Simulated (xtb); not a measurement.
# CH9AsSi2 (SMILES C[SiH2][AsH][SiH3]): GFN2-xTB

What is the energy change on altering one bond length of CH9AsSi2 at GFN2-xTB? 

Program for the calculation: xtb 6.7.1.

10 further runs of the same task are left out: 10 set aside as unsound or not needed.

## 1. The structure to begin with

The species is CH9AsSi2 (13 atoms), meant as a singlet with charge 0. As SMILES, `C[SiH2][AsH][SiH3]`. Geometry: a GFN2-xTB relaxation, a rough one for these elements and not checked as a minimum. This is one conformer, not always the lowest.

Bond lengths: C1–Si2 1.903 Å, Si2–As3 2.329 Å, As3–Si4 2.316 Å, C1–H5 1.087 Å, C1–H6 1.085 Å, C1–H7 1.088 Å, Si2–H8 1.475 Å, Si2–H9 1.474 Å, As3–H10 1.507 Å, Si4–H11 1.469 Å, Si4–H12 1.469 Å, Si4–H13 1.469 Å. Some angles: C1–Si2–As3 108.0°, Si2–As3–Si4 97.6°, C1–Si2–H8 108.0°, C1–Si2–H9 108.5°, As3–Si2–H8 115.8°, As3–Si2–H9 109.9°, Si2–C1–H5 110.7°, Si2–C1–H6 111.9°, Si2–C1–H7 111.0°, Si2–As3–H10 93.0°.

## 2. Energy and gradient at GFN2-xTB

The input, geom.xyz:

```xyz
13
CH9AsSi2
C     -0.63869     2.39425    -0.58552
Si    -0.78774     0.53731    -0.19521
As     1.29366    -0.44435    -0.55592
Si     0.86224    -2.46753     0.48577
H     -0.30521     2.54667    -1.60917
H     -1.58575     2.91094    -0.46593
H      0.08540     2.87295     0.06966
H     -1.33412     0.40070     1.16760
H     -1.78479    -0.05305    -1.10702
H      1.88712     0.16690     0.68729
H     -0.04352    -3.26290    -0.35309
H      2.10519    -3.23470     0.64622
H      0.24619    -2.36718     1.81533
```

Launch:

```
$ xtb geom.xyz --grad --gfn2 --json --parallel 1 > xtb.out 2> xtb.err
```

Standard output:

```text
* xtb version 6.7.1
[...]
          :  # basis functions                  43          :
[...]
          :  # electrons                        26          :
[...]
          :  Hamiltonian                  GFN2-xTB          :
[...]
          :  net charge                          0          :
          :  unpaired electrons                  0          :
[...]
   *** convergence criteria satisfied after 15 iterations ***
[...]
         ::                     SUMMARY                     ::
         :::::::::::::::::::::::::::::::::::::::::::::::::::::
         :: total energy             -12.555198249016 Eh    ::
         :: gradient norm              0.000455905536 Eh/a0 ::
         :: HOMO-LUMO gap              4.553949434447 eV    ::
         ::.................................................::
         :: SCC energy               -12.677197502529 Eh    ::
         :: -> isotropic ES            0.022779739965 Eh    ::
         :: -> anisotropic ES          0.003931415666 Eh    ::
         :: -> anisotropic XC          0.006231157988 Eh    ::
         :: -> dispersion             -0.009663593753 Eh    ::
         :: repulsion energy           0.121999253513 Eh    ::
         :: add. restraining           0.000000000000 Eh    ::
         :: total charge               0.000000000000 e     ::
         :::::::::::::::::::::::::::::::::::::::::::::::::::::
[...]
        13        2.0000           -0.3611916              -9.8285 (HOMO)
        14                         -0.1938370              -5.2746 (LUMO)
[...]
     #   Z          covCN         q      C6AA      α(0)
     1   6          3.649    -0.199    24.793     7.153
     2  14          3.633     0.431    99.394    19.124
     3  33          2.823    -0.100   217.268    27.017
     4  14          3.680     0.420    99.289    19.091
     5   1          0.925     0.026     2.638     2.540
     6   1          0.925     0.020     2.727     2.582
     7   1          0.925     0.024     2.671     2.556
     8   1          0.915    -0.103     5.655     3.720
     9   1          0.915    -0.115     6.139     3.875
    10   1          0.971    -0.062     4.374     3.268
    11   1          0.917    -0.125     6.549     4.003
    12   1          0.917    -0.107     5.803     3.768
    13   1          0.917    -0.112     6.011     3.835
[...]
molecular dipole:
                 x           y           z       tot (Debye)
 q only:       -0.073      -0.121      -0.040
   full:       -0.157       0.171       0.148       0.699
molecular quadrupole (traceless):
[...]
          | TOTAL ENERGY              -12.555198249016 Eh   |
          | GRADIENT NORM               0.000455905536 Eh/α |
          | HOMO-LUMO GAP               4.553949434447 eV   |
           -------------------------------------------------
[...]
```

Standard error:

```text
normal termination of xtb
```

Run time: 0.042 s. Hardware: 1 thread of Arm Neoverse N1, shared host.

## 3. The distorted shape, same level

The input, coord:

```
$coord angs
    -0.4891520     2.4827930    -0.4487660  C
    -0.6382020     0.6258530    -0.0584560  Si
     1.4431980    -0.3558070    -0.4191660  As
     1.0117780    -2.3789870     0.6225240  Si
    -0.1556720     2.6352130    -1.4724160  H
    -1.4362120     2.9994830    -0.3291760  H
     0.2349380     2.9614930     0.2064140  H
    -1.1845820     0.4892430     1.3043540  H
    -1.7847900    -0.0530500    -1.1070200  H
     2.0366580     0.2554430     0.8240440  H
     0.1060180    -3.1743570    -0.2163360  H
     2.2547280    -3.1461570     0.7829740  H
     0.3957280    -2.2786370     1.9520840  H
$end
```

Launch:

```
$ xtb coord --grad --gfn2 --json --parallel 1 > run.log 2> xtb.err
```

Standard output:

```text
* xtb version 6.7.1
[...]
          :  # basis functions                  43          :
[...]
          :  # electrons                        26          :
[...]
          :  Hamiltonian                  GFN2-xTB          :
[...]
          :  net charge                          0          :
          :  unpaired electrons                  0          :
[...]
   *** convergence criteria satisfied after 15 iterations ***
[...]
         ::                     SUMMARY                     ::
         :::::::::::::::::::::::::::::::::::::::::::::::::::::
         :: total energy             -12.546097218724 Eh    ::
         :: gradient norm              0.045018972373 Eh/a0 ::
         :: HOMO-LUMO gap              4.464786617882 eV    ::
         ::.................................................::
         :: SCC energy               -12.660921402324 Eh    ::
         :: -> isotropic ES            0.023505590897 Eh    ::
         :: -> anisotropic ES          0.003953045227 Eh    ::
         :: -> anisotropic XC          0.006895841920 Eh    ::
         :: -> dispersion             -0.009836167870 Eh    ::
         :: repulsion energy           0.114824183600 Eh    ::
         :: add. restraining           0.000000000000 Eh    ::
         :: total charge              -0.000000000000 e     ::
         :::::::::::::::::::::::::::::::::::::::::::::::::::::
[...]
        13        2.0000           -0.3625985              -9.8668 (HOMO)
        14                         -0.1985206              -5.4020 (LUMO)
[...]
     #   Z          covCN         q      C6AA      α(0)
     1   6          3.649    -0.198    24.772     7.150
     2  14          3.425     0.452   106.040    20.163
     3  33          2.823    -0.101   217.309    27.019
     4  14          3.680     0.421    99.261    19.088
     5   1          0.925     0.029     2.599     2.521
     6   1          0.925     0.023     2.686     2.563
     7   1          0.925     0.027     2.637     2.539
     8   1          0.915    -0.092     5.283     3.595
     9   1          0.707    -0.157     8.536     4.638
    10   1          0.971    -0.062     4.377     3.269
    11   1          0.917    -0.124     6.480     3.981
    12   1          0.917    -0.106     5.785     3.762
    13   1          0.917    -0.113     6.036     3.843
[...]
molecular dipole:
                 x           y           z       tot (Debye)
 q only:        0.041      -0.031       0.091
   full:        0.017       0.256       0.315       1.032
molecular quadrupole (traceless):
[...]
          | TOTAL ENERGY              -12.546097218724 Eh   |
          | GRADIENT NORM               0.045018972373 Eh/α |
          | HOMO-LUMO GAP               4.464786617882 eV   |
           -------------------------------------------------
[...]
```

Standard error:

```text
normal termination of xtb
```

Run time: 0.044 s. Hardware: 1 thread of Arm Neoverse N1, shared host.

## 4. Summary of results

At GFN2-xTB:

| quantity | value |
| --- | --- |
| first shape: total energy | -12.55520 Eh |
| first shape: dipole moment | 0.70 D |
| first shape: HOMO energy | -9.83 eV |
| first shape: LUMO energy | -5.27 eV |
| first shape: HOMO–LUMO gap | 4.55 eV |
| first shape: dispersion energy | -25.37 kJ/mol |
| first shape: largest force on an atom | 0.012 eV/Å |
| first shape: mean polarisability (D4 model) | 102.5 bohr³ |
| distorted shape: total energy | -12.54610 Eh |
| distorted shape: dipole moment | 1.03 D |
| distorted shape: HOMO energy | -9.87 eV |
| distorted shape: LUMO energy | -5.40 eV |
| distorted shape: HOMO–LUMO gap | 4.46 eV |
| distorted shape: dispersion energy | -25.82 kJ/mol |
| distorted shape: largest force on an atom | 1.739 eV/Å |
| distorted shape: mean polarisability (D4 model) | 104.1 bohr³ |
| energy change with the Si2–H9 bond stretched from 1.474 to 1.696 Å | 0.248 eV |

What this shows: With the Si2–H9 bond stretched from 1.474 to 1.696 Å the energy rises by 0.25 eV (23.9 kJ/mol). Mulliken charges (first shape) run from -0.20 on C1 to +0.43 on Si2.
